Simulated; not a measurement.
# B: from a guess to a relaxed structure, part 2 of 3

Where does this trial cell of B go when cell and atoms are let free?

DFT PBE, scalar-relativistic, plane waves, PAW. The steps go on from the part before.

## 4. Relaxation on the finer mesh

The end of the coarse run is made exact in the group found at a tolerance of 0.06 Å and reduced to its primitive cell.

The input, input.yaml:

```yaml
crystal:
  lattice:
    - [1.6417815422, 0.0, 0.0]
    - [0.0, 2.0644848812, 0.0]
    - [0.0, 0.0, 2.2064088964]
  atoms:
    - { symbol: B, position: [0.0, 0.0, 0.5] }
basis:
  ecutwfc: 420
kpoints:
  mp_grid: { grid: [32, 26, 24] }
hamiltonian:
  xc: pbe
scf:
  occupations: { method: gaussian, width: 0.1 }
output:
  forces: true
  stress: true
  eigenvalues: true
relax:
  adjacent_minimum: "off"
  f_tol: 0.01
  max_steps: 80
  cell: { stress_tol: 0.05 }
```

On the command line:

```sh
> dft run input.yaml --threads 1 --pin off --max-ram 2560MiB --backend cpu --events-out ev --progress --plain --runs-dir out
```

The log of the run:

```text
Warning: RAYON_NUM_THREADS=1 ignored (pool sized by the plan → 1); use --threads N
[... 8 set-up lines as earlier in the session ...]
Crystal: 1 atoms, lattice volume = 7.478 Å³
Basis set: ecut = 420 eV, 157 PW (Γ), exchange–correlation on 24×30×30 points (8 copies of the dense FFT grid, shifted against one another)
Bands: 6, of which v1, the nominal top of the filled ones, is band 2 counted from 1 (1 counted from 0)
[... 2 set-up lines as earlier in the session ...]
k-points: 3094 of 19968
[... 6 set-up lines as earlier in the session ...]
SCF iter   1: F=—  HF=-154.762368 eV  |F-HF|=—  |Δ(HF+E_count)|=         —  Δρ=4.56e-3  dr2=1.21e-3  ethr=1.77e-3  ⟨swp⟩=4.9  Hψ=144731  notcnv=0
preconditioner: auto → none  [metal: Δε(μ)=0.002 eV  Ē_g=21.963 eV  σ=0.100 eV  W_gap=0.01  n_scr=0 (ndim 8)  ℏωp=23.5 eV  f_vac=0.000  D(μ)=0.25/eV (n_scr^D=0)]
SCF iter   2: F=—  HF=-154.762104 eV  |F-HF|=—  |Δ(HF+E_count)|=   2.64e-4  Δρ=2.03e-3  dr2=2.19e-4  ethr=4.03e-5  ⟨swp⟩=1.0  Hψ=43316  notcnv=0
SCF iter   3: F=—  HF=-154.762098 eV  |F-HF|=—  |Δ(HF+E_count)|=   5.66e-6  Δρ=2.69e-4  dr2=2.26e-6  ethr=7.29e-6  ⟨swp⟩=1.6  Hψ=19211  notcnv=0
SCF iter   4: F=—  HF=-154.762098 eV  |F-HF|=—  |Δ(HF+E_count)|=   5.68e-7  Δρ=6.25e-5  dr2=8.09e-8  ethr=7.53e-8  ⟨swp⟩=1.8  Hψ=20482  notcnv=0
iter 5 did not close the SCF: its close was put off for the readings that it lacked (scf_convergence_deferred on its scf_iter line)
SCF iter   5: F=-154.762099 eV  HF=-154.762099 eV  |F-HF|=1.06e-9  |Δ(HF+E_count)|=   1.03e-7  Δρ=8.26e-6  dr2=2.24e-9  ethr=2.70e-9  ⟨swp⟩=2.0  Hψ=21890  notcnv=0
SCF iter   6: F=-154.762099 eV  HF=-154.762099 eV  |F-HF|=5.33e-11  |Δ(HF+E_count)|=   1.27e-9  Δρ=1.61e-6  dr2=1.36e-10  ethr=7.46e-11  ⟨swp⟩=2.6  Hψ=63761  notcnv=0
the search or the solves at the SCF's close seem to have found levels that the self-consistency loop had missed (the run counts 1). By its estimate they hold under 1e-12 electrons; where the run keeps them, the occupations were computed again with them
SCF 1 converged in 6 iterations: F = -154.762099 eV  dr2 = 1.36e-10
relax step   1: F+E_penalty+E_count = -154.76209852 eV  Δ(F+E_penalty+E_count) = +0.000e0 eV  max|allowed force component| = 0.000e0 eV/Å  Δτ_max = 0.0000 Å  P = +1.909 GPa  Ω = 7.478 Å³  (6 SCF iters, dr2 threshold 1.00e-7 eV, accepted)
Crystal: 1 atoms, lattice volume = 7.601 Å³
[... 2 set-up lines as earlier in the session ...]
iter 1 solved again at ethr=4.65e-5 eV; its pass at ethr=3.10e-3 eV (dr2=1.40e-3 eV) is discarded
SCF iter   1: F=—  HF=-154.785540 eV  |F-HF|=—  |Δ(HF+E_count)|=         —  Δρ=5.51e-3  dr2=1.44e-3  ethr=4.65e-5  ⟨swp⟩=1.0  Hψ=183433  notcnv=0
preconditioner: auto → none  [metal: Δε(μ)=0.005 eV  Ē_g=21.804 eV  σ=0.100 eV  W_gap=0.03  n_scr=0 (ndim 8)  ℏωp=23.3 eV  f_vac=0.000  D(μ)=0.23/eV (n_scr^D=0)]
SCF iter   2: F=—  HF=-154.785152 eV  |F-HF|=—  |Δ(HF+E_count)|=   3.88e-4  Δρ=2.24e-3  dr2=2.22e-4  ethr=4.65e-5  ⟨swp⟩=1.0  Hψ=18564  notcnv=0
SCF iter   3: F=—  HF=-154.785095 eV  |F-HF|=—  |Δ(HF+E_count)|=   5.72e-5  Δρ=1.42e-4  dr2=8.25e-7  ethr=7.39e-6  ⟨swp⟩=1.0  Hψ=18567  notcnv=0
SCF iter   4: F=—  HF=-154.785095 eV  |F-HF|=—  |Δ(HF+E_count)|=   5.20e-7  Δρ=8.19e-6  dr2=1.86e-9  ethr=3.33e-9  ⟨swp⟩=5.0  Hψ=94584  notcnv=0
SCF iter   5: F=-154.785095 eV  HF=-154.785095 eV  |F-HF|=2.56e-11  |Δ(HF+E_count)|=   1.67e-9  Δρ=1.00e-6  dr2=2.57e-11  ethr=6.19e-11  ⟨swp⟩=1.3  Hψ=51098  notcnv=0
SCF 2 converged in 5 iterations: F = -154.785095 eV  dr2 = 2.57e-11
relax step   2: F+E_penalty+E_count = -154.78509536 eV  Δ(F+E_penalty+E_count) = -2.300e-2 eV  max|allowed force component| = 0.000e0 eV/Å  Δτ_max = 0.0000 Å  P = +1.557 GPa  Ω = 7.601 Å³  energy of the carried Pulay correction = -1.377e-4 eV  (5 SCF iters, dr2 threshold 1.00e-7 eV, accepted)
Crystal: 1 atoms, lattice volume = 7.806 Å³
Basis set: ecut = 420 eV, 161 PW (Γ), exchange–correlation on 24×30×30 points (8 copies of the dense FFT grid, shifted against one another)
iter 1 solved again at ethr=6.34e-4 eV; its pass at ethr=3.10e-3 eV (dr2=1.90e-2 eV) is discarded
SCF iter   1: F=—  HF=-154.838540 eV  |F-HF|=—  |Δ(HF+E_count)|=         —  Δρ=2.00e-2  dr2=1.97e-2  ethr=6.34e-4  ⟨swp⟩=1.0  Hψ=196655  notcnv=0
preconditioner: auto → none  [metal: Δε(μ)=0.018 eV  Ē_g=21.861 eV  σ=0.100 eV  W_gap=0.10  n_scr=0 (ndim 8)  ℏωp=23.0 eV  f_vac=0.000  D(μ)=0.20/eV (n_scr^D=0)]
SCF iter   2: F=—  HF=-154.832120 eV  |F-HF|=—  |Δ(HF+E_count)|=   6.42e-3  Δρ=7.68e-3  dr2=2.57e-3  ethr=6.34e-4  ⟨swp⟩=1.1  Hψ=18755  notcnv=0
SCF iter   3: F=—  HF=-154.831283 eV  |F-HF|=—  |Δ(HF+E_count)|=   8.37e-4  Δρ=5.88e-4  dr2=1.34e-5  ethr=8.58e-5  ⟨swp⟩=1.1  Hψ=18783  notcnv=0
SCF iter   4: F=—  HF=-154.831283 eV  |F-HF|=—  |Δ(HF+E_count)|=   3.01e-7  Δρ=1.66e-5  dr2=1.08e-8  ethr=3.33e-9  ⟨swp⟩=3.9  Hψ=102971  notcnv=0
SCF iter   5: F=-154.831283 eV  HF=-154.831283 eV  |F-HF|=1.56e-10  |Δ(HF+E_count)|=   8.11e-9  Δρ=2.19e-6  dr2=1.95e-10  ethr=3.61e-10  ⟨swp⟩=1.4  Hψ=51103  notcnv=0
SCF 3 converged in 5 iterations: F = -154.831283 eV  dr2 = 1.95e-10
relax step   3: F+E_penalty+E_count = -154.83128284 eV  Δ(F+E_penalty+E_count) = -4.619e-2 eV  max|allowed force component| = 0.000e0 eV/Å  Δτ_max = 0.0000 Å  P = +11.647 GPa  Ω = 7.806 Å³  energy of the carried Pulay correction = -2.810e-4 eV  (5 SCF iters, dr2 threshold 1.00e-7 eV, accepted)
Crystal: 1 atoms, lattice volume = 8.502 Å³
iter 1 solved again at ethr=1.87e-4 eV; its pass at ethr=3.10e-3 eV (dr2=5.60e-3 eV) is discarded
SCF iter   1: F=—  HF=-154.855817 eV  |F-HF|=—  |Δ(HF+E_count)|=         —  Δρ=7.73e-3  dr2=5.49e-3  ethr=1.87e-4  ⟨swp⟩=1.0  Hψ=188061  notcnv=0
preconditioner: auto → none  [metal: Δε(μ)=0.004 eV  Ē_g=20.767 eV  σ=0.100 eV  W_gap=0.02  n_scr=0 (ndim 8)  ℏωp=22.1 eV  f_vac=0.000  D(μ)=0.19/eV (n_scr^D=0)]
SCF iter   2: F=—  HF=-154.854457 eV  |F-HF|=—  |Δ(HF+E_count)|=   1.36e-3  Δρ=2.97e-3  dr2=7.66e-4  ethr=1.83e-4  ⟨swp⟩=1.0  Hψ=18588  notcnv=0
SCF iter   3: F=—  HF=-154.854365 eV  |F-HF|=—  |Δ(HF+E_count)|=   9.18e-5  Δρ=4.81e-4  dr2=9.15e-6  ethr=2.55e-5  ⟨swp⟩=1.6  Hψ=20979  notcnv=0
SCF iter   4: F=—  HF=-154.854370 eV  |F-HF|=—  |Δ(HF+E_count)|=   4.96e-6  Δρ=9.79e-6  dr2=5.72e-9  ethr=3.33e-9  ⟨swp⟩=3.9  Hψ=102207  notcnv=0
SCF iter   5: F=-154.854370 eV  HF=-154.854370 eV  |F-HF|=1.03e-10  |Δ(HF+E_count)|=  2.46e-10  Δρ=1.36e-6  dr2=4.48e-11  ethr=1.91e-10  ⟨swp⟩=1.0  Hψ=51123  notcnv=0
SCF 4 converged in 5 iterations: F = -154.854370 eV  dr2 = 4.48e-11
relax step   4: F+E_penalty+E_count = -154.85437028 eV  Δ(F+E_penalty+E_count) = -2.309e-2 eV  max|allowed force component| = 0.000e0 eV/Å  Δτ_max = 0.0000 Å  P = +0.103 GPa  Ω = 8.502 Å³  energy of the carried Pulay correction = -1.371e-3 eV  (5 SCF iters, dr2 threshold 1.00e-7 eV, accepted)
Crystal: 1 atoms, lattice volume = 8.629 Å³
Basis set: ecut = 420 eV, 177 PW (Γ), exchange–correlation on 24×30×30 points (8 copies of the dense FFT grid, shifted against one another)
iter 1 solved again at ethr=4.93e-6 eV; its pass at ethr=3.10e-3 eV (dr2=1.48e-4 eV) is discarded
SCF iter   1: F=—  HF=-154.854516 eV  |F-HF|=—  |Δ(HF+E_count)|=         —  Δρ=2.18e-3  dr2=1.76e-4  ethr=4.93e-6  ⟨swp⟩=2.1  Hψ=186110  notcnv=0
preconditioner: auto → none  [metal: Δε(μ)=0.017 eV  Ē_g=20.668 eV  σ=0.100 eV  W_gap=0.10  n_scr=0 (ndim 8)  ℏωp=21.9 eV  f_vac=0.000  D(μ)=0.21/eV (n_scr^D=0)]
SCF iter   2: F=—  HF=-154.854507 eV  |F-HF|=—  |Δ(HF+E_count)|=   9.72e-6  Δρ=9.94e-4  dr2=3.35e-5  ethr=4.93e-6  ⟨swp⟩=1.0  Hψ=18564  notcnv=0
SCF iter   3: F=—  HF=-154.854512 eV  |F-HF|=—  |Δ(HF+E_count)|=   5.23e-6  Δρ=8.70e-5  dr2=3.20e-7  ethr=1.12e-6  ⟨swp⟩=1.0  Hψ=18566  notcnv=0
SCF iter   4: F=-154.854512 eV  HF=-154.854512 eV  |F-HF|=6.98e-11  |Δ(HF+E_count)|=   1.37e-7  Δρ=2.42e-6  dr2=2.68e-10  ethr=3.33e-9  ⟨swp⟩=4.7  Hψ=78755  notcnv=0
SCF 5 converged in 4 iterations: F = -154.854512 eV  dr2 = 2.68e-10
relax step   5: F+E_penalty+E_count = -154.85451201 eV  Δ(F+E_penalty+E_count) = -1.417e-4 eV  max|allowed force component| = 0.000e0 eV/Å  Δτ_max = 0.0000 Å  P = +0.965 GPa  Ω = 8.629 Å³  energy of the carried Pulay correction = -1.535e-3 eV  (4 SCF iters, dr2 threshold 1.00e-7 eV, accepted)
Crystal: 1 atoms, lattice volume = 8.628 Å³
iter 1 solved again at ethr=3.19e-6 eV; its pass at ethr=3.10e-3 eV (dr2=9.57e-5 eV) is discarded
SCF iter   1: F=—  HF=-154.854956 eV  |F-HF|=—  |Δ(HF+E_count)|=         —  Δρ=1.34e-3  dr2=1.03e-4  ethr=3.19e-6  ⟨swp⟩=1.8  Hψ=175803  notcnv=0
preconditioner: auto → none  [metal: Δε(μ)=0.015 eV  Ē_g=20.634 eV  σ=0.100 eV  W_gap=0.09  n_scr=0 (ndim 8)  ℏωp=21.9 eV  f_vac=0.000  D(μ)=0.20/eV (n_scr^D=0)]
SCF iter   2: F=—  HF=-154.854920 eV  |F-HF|=—  |Δ(HF+E_count)|=   3.56e-5  Δρ=5.02e-4  dr2=1.23e-5  ethr=3.19e-6  ⟨swp⟩=1.0  Hψ=18579  notcnv=0
SCF iter   3: F=-154.854916 eV  HF=-154.854916 eV  |F-HF|=1.97e-8  |Δ(HF+E_count)|=   4.16e-6  Δρ=4.54e-5  dr2=6.73e-8  ethr=3.33e-9  ⟨swp⟩=3.3  Hψ=67059  notcnv=0
the search or the solves at the SCF's close seem to have found levels that the self-consistency loop had missed (the run counts 2). By its estimate they hold under 1e-12 electrons; where the run keeps them, the occupations were computed again with them
SCF 6 converged in 3 iterations: F = -154.854916 eV  dr2 = 6.73e-8
relax step   6: F+E_penalty+E_count = -154.85491631 eV  Δ(F+E_penalty+E_count) = -4.043e-4 eV  max|allowed force component| = 0.000e0 eV/Å  Δτ_max = 0.0000 Å  P = -0.214 GPa  Ω = 8.628 Å³  energy of the carried Pulay correction = -1.552e-3 eV  (3 SCF iters, dr2 threshold 1.00e-7 eV, accepted)
Crystal: 1 atoms, lattice volume = 8.620 Å³
iter 1 solved again at ethr=1.02e-7 eV; its pass at ethr=3.10e-3 eV (dr2=3.05e-6 eV) is discarded
SCF iter   1: F=—  HF=-154.854958 eV  |F-HF|=—  |Δ(HF+E_count)|=         —  Δρ=2.28e-4  dr2=3.27e-6  ethr=1.02e-7  ⟨swp⟩=2.2  Hψ=176086  notcnv=0
preconditioner: auto → none  [metal: Δε(μ)=0.006 eV  Ē_g=20.649 eV  σ=0.100 eV  W_gap=0.03  n_scr=0 (ndim 8)  ℏωp=21.9 eV  f_vac=0.000  D(μ)=0.20/eV (n_scr^D=0)]
SCF iter   2: F=—  HF=-154.854957 eV  |F-HF|=—  |Δ(HF+E_count)|=   9.07e-7  Δρ=9.66e-5  dr2=4.66e-7  ethr=1.02e-7  ⟨swp⟩=1.0  Hψ=18596  notcnv=0
SCF iter   3: F=-154.854957 eV  HF=-154.854957 eV  |F-HF|=4.97e-9  |Δ(HF+E_count)|=   1.46e-8  Δρ=1.43e-5  dr2=5.76e-9  ethr=3.33e-9  ⟨swp⟩=4.9  Hψ=93257  notcnv=0
SCF 7 converged in 3 iterations: F = -154.854957 eV  dr2 = 5.76e-9
relax step   7: F+E_penalty+E_count = -154.85495729 eV  Δ(F+E_penalty+E_count) = -4.098e-5 eV  max|allowed force component| = 0.000e0 eV/Å  Δτ_max = 0.0000 Å  P = -0.027 GPa  Ω = 8.620 Å³  energy of the carried Pulay correction = -1.546e-3 eV  (3 SCF iters, dr2 threshold 1.00e-7 eV, accepted)
Crystal: 1 atoms, lattice volume = 8.618 Å³
iter 1 solved again at ethr=3.17e-9 eV; its pass at ethr=3.10e-3 eV (dr2=9.50e-8 eV) is discarded
SCF iter   1: F=—  HF=-154.854960 eV  |F-HF|=—  |Δ(HF+E_count)|=         —  Δρ=4.73e-5  dr2=1.02e-7  ethr=3.17e-9  ⟨swp⟩=2.1  Hψ=176113  notcnv=0
preconditioner: auto → none  [metal: Δε(μ)=0.005 eV  Ē_g=20.651 eV  σ=0.100 eV  W_gap=0.03  n_scr=0 (ndim 8)  ℏωp=21.9 eV  f_vac=0.000  D(μ)=0.20/eV (n_scr^D=0)]
SCF iter   2: F=—  HF=-154.854959 eV  |F-HF|=—  |Δ(HF+E_count)|=   3.41e-7  Δρ=2.26e-5  dr2=1.86e-8  ethr=3.17e-9  ⟨swp⟩=1.1  Hψ=18768  notcnv=0
SCF iter   3: F=-154.854959 eV  HF=-154.854959 eV  |F-HF|=1.87e-10  |Δ(HF+E_count)|=   7.73e-9  Δρ=2.72e-6  dr2=2.09e-10  ethr=3.69e-10  ⟨swp⟩=3.4  Hψ=38606  notcnv=0
SCF 8 converged in 3 iterations: F = -154.854959 eV  dr2 = 2.09e-10
relax step   8: F+E_penalty+E_count = -154.85495938 eV  Δ(F+E_penalty+E_count) = -2.093e-6 eV  max|allowed force component| = 0.000e0 eV/Å  Δτ_max = 0.0000 Å  P = +0.000 GPa  Ω = 8.618 Å³  energy of the carried Pulay correction = -1.545e-3 eV  (3 SCF iters, dr2 threshold 1.11e-8 eV, accepted)
Basis set: ecut = 420 eV, 177 PW (Γ), exchange–correlation on 24×32×32 points (8 copies of the dense FFT grid, shifted against one another)
[... 1 set-up line as earlier in the session ...]
iter 1 solved again at ethr=5.35e-7 eV; its pass at ethr=3.10e-3 eV (dr2=1.60e-5 eV) is discarded
SCF iter   1: F=—  HF=-154.859986 eV  |F-HF|=—  |Δ(HF+E_count)|=         —  Δρ=6.81e-4  dr2=4.83e-6  ethr=5.35e-7  ⟨swp⟩=1.9  Hψ=194944  notcnv=0
preconditioner: auto → none  [metal: Δε(μ)=0.004 eV  Ē_g=20.650 eV  σ=0.100 eV  W_gap=0.02  n_scr=0 (ndim 8)  ℏωp=21.9 eV  f_vac=0.000  D(μ)=0.20/eV (n_scr^D=0)]
SCF iter   2: F=—  HF=-154.860019 eV  |F-HF|=—  |Δ(HF+E_count)|=   3.30e-5  Δρ=3.52e-4  dr2=1.23e-6  ethr=1.61e-7  ⟨swp⟩=2.2  Hψ=23156  notcnv=0
SCF iter   3: F=—  HF=-154.860030 eV  |F-HF|=—  |Δ(HF+E_count)|=   1.13e-5  Δρ=1.54e-5  dr2=3.60e-9  ethr=4.11e-8  ⟨swp⟩=2.0  Hψ=23265  notcnv=0
SCF iter   4: F=—  HF=-154.860030 eV  |F-HF|=—  |Δ(HF+E_count)|=   2.83e-8  Δρ=1.31e-6  dr2=4.15e-11  ethr=1.20e-10  ⟨swp⟩=2.0  Hψ=23258  notcnv=0
SCF iter   5: F=-154.860030 eV  HF=-154.860030 eV  |F-HF|=1.99e-13  |Δ(HF+E_count)|=  5.06e-11  Δρ=5.02e-8  dr2=8.51e-14  ethr=1.00e-12  ⟨swp⟩=4.6  Hψ=44481  notcnv=0
SCF 9 converged in 5 iterations: F = -154.860030 eV  dr2 = 8.51e-14
relax step   9: F+E_penalty+E_count = -154.86003039 eV  Δ(F+E_penalty+E_count) = -5.071e-3 eV  max|allowed force component| = 0.000e0 eV/Å  Δτ_max = 0.0000 Å  P = +0.552 GPa  Ω = 8.618 Å³  stress off target by 1.13e0 GPa  SCF on the basis re-selected at this cell (its energy is not comparable with the rows above)  (5 SCF iters)
basis re-selected at this cell: Δ(F+E_penalty+E_count) = -5.071e-3 eV, ΔP = +0.551 GPa vs the last step (what re-selecting the basis moved, of the pressure what is left beyond the Pulay correction that the steps carried, after the strain that the cell walked since its last selection, with what the two solves' SCF thresholds leave and, on support functions, any second-order correction that the steps lacked; it is no measure of the basis error at this ecutwfc). The dense FFT grid was sized anew with the basis: this SCF ran on 12×16×16 points, the steps before it on 12×15×15, so part of this shift can come from that change (see relax.cell in the input reference). This SCF's stress stands 1.13e0 GPa from its target on what of the cell is left free (relax.cell.stress_tol is 5.00e-2 GPa) and its largest allowed force component is 0.00e0 eV/Å (relax.f_tol is 1.00e-2 eV/Å): not within both, so this SCF does not close the relaxation
Crystal: 1 atoms, lattice volume = 8.688 Å³
iter 1 solved again at ethr=6.93e-7 eV; its pass at ethr=3.10e-3 eV (dr2=2.08e-5 eV) is discarded
SCF iter   1: F=—  HF=-154.860138 eV  |F-HF|=—  |Δ(HF+E_count)|=         —  Δρ=5.43e-4  dr2=2.02e-5  ethr=6.93e-7  ⟨swp⟩=2.4  Hψ=178793  notcnv=0
preconditioner: auto → none  [metal: Δε(μ)=0.011 eV  Ē_g=20.567 eV  σ=0.100 eV  W_gap=0.06  n_scr=0 (ndim 8)  ℏωp=21.8 eV  f_vac=0.000  D(μ)=0.21/eV (n_scr^D=0)]
SCF iter   2: F=—  HF=-154.860142 eV  |F-HF|=—  |Δ(HF+E_count)|=   3.61e-6  Δρ=2.71e-4  dr2=4.03e-6  ethr=6.74e-7  ⟨swp⟩=1.0  Hψ=18564  notcnv=0
SCF iter   3: F=-154.860143 eV  HF=-154.860143 eV  |F-HF|=1.82e-8  |Δ(HF+E_count)|=   1.11e-6  Δρ=3.00e-5  dr2=3.49e-8  ethr=3.33e-9  ⟨swp⟩=2.9  Hψ=58102  notcnv=0
SCF 10 converged in 3 iterations: F = -154.860143 eV  dr2 = 3.49e-8
relax step  10: F+E_penalty+E_count = -154.86014315 eV  Δ(F+E_penalty+E_count) = -1.128e-4 eV  max|allowed force component| = 0.000e0 eV/Å  Δτ_max = 0.0000 Å  P = +0.124 GPa  Ω = 8.688 Å³  energy of the carried Pulay correction = -1.178e-4 eV  (3 SCF iters, dr2 threshold 1.00e-7 eV, accepted)
Crystal: 1 atoms, lattice volume = 8.703 Å³
iter 1 solved again at ethr=5.38e-8 eV; its pass at ethr=3.10e-3 eV (dr2=1.61e-6 eV) is discarded
SCF iter   1: F=—  HF=-154.860120 eV  |F-HF|=—  |Δ(HF+E_count)|=         —  Δρ=1.39e-4  dr2=1.57e-6  ethr=5.38e-8  ⟨swp⟩=1.9  Hψ=175271  notcnv=0
preconditioner: auto → none  [metal: Δε(μ)=0.013 eV  Ē_g=20.548 eV  σ=0.100 eV  W_gap=0.07  n_scr=0 (ndim 8)  ℏωp=21.8 eV  f_vac=0.000  D(μ)=0.21/eV (n_scr^D=0)]
SCF iter   2: F=—  HF=-154.860123 eV  |F-HF|=—  |Δ(HF+E_count)|=   2.96e-6  Δρ=6.65e-5  dr2=2.86e-7  ethr=5.22e-8  ⟨swp⟩=1.0  Hψ=18569  notcnv=0
SCF iter   3: F=-154.860123 eV  HF=-154.860123 eV  |F-HF|=1.72e-9  |Δ(HF+E_count)|=   5.65e-8  Δρ=9.26e-6  dr2=3.39e-9  ethr=1.79e-9  ⟨swp⟩=4.6  Hψ=67388  notcnv=0
SCF 11 converged in 3 iterations: F = -154.860123 eV  dr2 = 3.39e-9
relax step  11: F+E_penalty+E_count = -154.86012281 eV  Δ(F+E_penalty+E_count) = +2.033e-5 eV  max|allowed force component| = 0.000e0 eV/Å  Δτ_max = 0.0000 Å  P = -0.002 GPa  Ω = 8.703 Å³  energy of the carried Pulay correction = -1.453e-4 eV  (3 SCF iters, dr2 threshold 5.36e-8 eV, accepted)
iter 1 solved again at ethr=5.40e-7 eV; its pass at ethr=3.10e-3 eV (dr2=1.62e-5 eV) is discarded
SCF iter   1: F=—  HF=-154.860268 eV  |F-HF|=—  |Δ(HF+E_count)|=         —  Δρ=3.07e-5  dr2=1.14e-8  ethr=5.40e-7  ⟨swp⟩=1.9  Hψ=194973  notcnv=0
eigensolver tolerance schedule: the retry pair's looser diagonalisation over-reported the residual by 1424.94 of it (diagonalisation noise at 0.33 of the residual, at the tolerance the schedule requests for it); recorded, not acted on — ethr = c·dr2/N_el stays at c = 1.0e-1
SCF iter   2: F=—  HF=-154.860271 eV  |F-HF|=—  |Δ(HF+E_count)|=   3.10e-6  Δρ=1.60e-5  dr2=3.19e-9  ethr=3.79e-10  ⟨swp⟩=2.1  Hψ=23209  notcnv=0
SCF iter   3: F=-154.860271 eV  HF=-154.860271 eV  |F-HF|=1.56e-12  |Δ(HF+E_count)|=   2.21e-8  Δρ=2.69e-7  dr2=2.45e-12  ethr=1.00e-12  ⟨swp⟩=3.8  Hψ=64505  notcnv=0
SCF 12 converged in 3 iterations: F = -154.860271 eV  dr2 = 2.45e-12
relax step  12: F+E_penalty+E_count = -154.86027082 eV  Δ(F+E_penalty+E_count) = -1.480e-4 eV  max|allowed force component| = 0.000e0 eV/Å  Δτ_max = 0.0000 Å  P = -0.001 GPa  Ω = 8.703 Å³  stress off target by 3.67e-2 GPa  SCF on the basis re-selected at this cell (its energy is not comparable with the rows above)  (3 SCF iters)
basis re-selected at this cell: Δ(F+E_penalty+E_count) = -1.480e-4 eV, ΔP = +0.001 GPa vs the last step (what re-selecting the basis moved, of the pressure what is left beyond the Pulay correction that the steps carried, after the strain that the cell walked since its last selection, with what the two solves' SCF thresholds leave and, on support functions, any second-order correction that the steps lacked; it is no measure of the basis error at this ecutwfc). This SCF's stress stands 3.67e-2 GPa from its target on what of the cell is left free (relax.cell.stress_tol is 5.00e-2 GPa) and its largest allowed force component is 0.00e0 eV/Å (relax.f_tol is 1.00e-2 eV/Å): within both
SCF converged after 3 iterations
Free energy (F): -154.860271 eV
Harris-Foulkes:  -154.860271 eV  (|F-HF|=1.56e-12)
Internal energy: -154.859222 eV  (E = F + TS)
E sigma→0 (E₀):  -154.859746 eV
Entropy (-TS):   -0.001049 eV (-1.049 meV/atom)
Fermi energy:    7.623317 eV
--- Per-component energies (eV) ---
  E_band       = 4.820815
  E_kinetic    = 45.210581
  E_local      = -23.522812  (includes V_loc(G=0)·N_el)
  E_nonlocal   = 13.025760
  E_hartree    = 4.736420
  E_xc         = -31.029842
  E_vxc        = -36.662033  (∫ρ·V_xc dr)
  E_paw        = -78.613065  (= ΣΔE_a)
  E_vpaw       = -2.703523  (= ΣTr[D̂ρ^β])
  E_aug_tail   = -0.000002  (compensation charges beyond the density's cutoff)
  E_ewald      = -84.666262
  E_smearing   = -0.001049  (= −TS)
  E_closure    = -0.000000  (closes the sum)
  Σ components = -154.860271   (vs F -154.860271, Δ=0.00e0)
--- Forces (eV/Å), atoms counted from 1 ---
  atom   1  B      0.00000000     0.00000000     0.00000000
  max |Σ_I F_I| component: 1.45e-30 eV/Å
--- Stress (GPa, compression-positive) ---
       -0.036709      -0.000000      -0.000000
       -0.000000       0.015311       0.000000
       -0.000000       0.000000       0.018543
  P = ⅓ Tr σ = -0.0010 GPa (-0.010 kbar)
--- Band table (eV; the first three rows and the last of 3094) ---
  k-point 0: bands = ["-6.3230", "12.0919", "12.1935", "22.0040", "23.1398", "33.9872"]
  k-point 1: bands = ["-6.2841", "11.8917", "12.1184", "22.2164", "23.3184", "33.9994"]
  k-point 2: bands = ["-6.1675", "11.0917", "12.1955", "22.5887", "24.0062", "34.0355"]
  k-point 3093: bands = ["5.4510", "14.3315", "14.3850", "21.3468", "22.8533", "22.8971"]
--- Relaxed structure (10 steps of the walk, 10 accepted, 2 SCFs on fresh bases) ---
  F+E_penalty+E_count = -154.86027082 eV   max|allowed force component| = 0.000e0 eV/Å   (the final SCF, on the basis selected at the relaxed cell)
  cell:  # Å, volume = 8.7033 Å³
    - [1.5860567573959181, 0.0, 0.0]
    - [0.0, 2.3461383007176386, 0.0]
    - [0.0, 0.0, 2.338894528239148]
  atoms:
    - { symbol: B, position: [0.0, 0.0, 0.5] }
```

Wall time 4.9 min (1 thread of Arm Neoverse N1, shared host); peak memory 0.58 GiB.

The steps of the relaxation:

```csv
step,energy from step 1 (eV/cell),largest force component (eV/Å),pressure (GPa),volume (Å³)
1,0.0000,0.0000,1.91,7.48
2,-0.0230,0.0000,1.56,7.60
3,-0.0692,0.0000,11.65,7.81
4,-0.0923,0.0000,0.10,8.50
5,-0.0924,0.0000,0.96,8.63
6,-0.0928,0.0000,-0.21,8.63
7,-0.0929,0.0000,-0.03,8.62
8,-0.0929,0.0000,0.00,8.62
9,-0.0979,0.0000,0.55,8.62
10,-0.0980,0.0000,0.12,8.69
11,-0.0980,0.0000,0.00,8.70
12,-0.0982,0.0000,0.00,8.70
```

Step 1 is the start. Steps 9, 12 each repeat the geometry before them on a plane-wave basis chosen anew, so the energy can jump there without any move.

|  | before | after | change |
| --- | --- | --- | --- |
| a (Å) | 1.642 | 1.586 | -3.4 % |
| b (Å) | 2.064 | 2.346 | +13.6 % |
| c (Å) | 2.206 | 2.339 | +6.0 % |
| volume (Å³/atom) | 7.48 | 8.70 | +16.4 % |
| shortest distance (Å) | 1.642 | 1.586 | -3.4 % |
| space group (0.01 Å) | Pmmm | P4/mmm | changed |

Forces and stress were held to the start's 8 operations: a distortion of lower symmetry was not tested.

(Continued in part 3 of 3.)
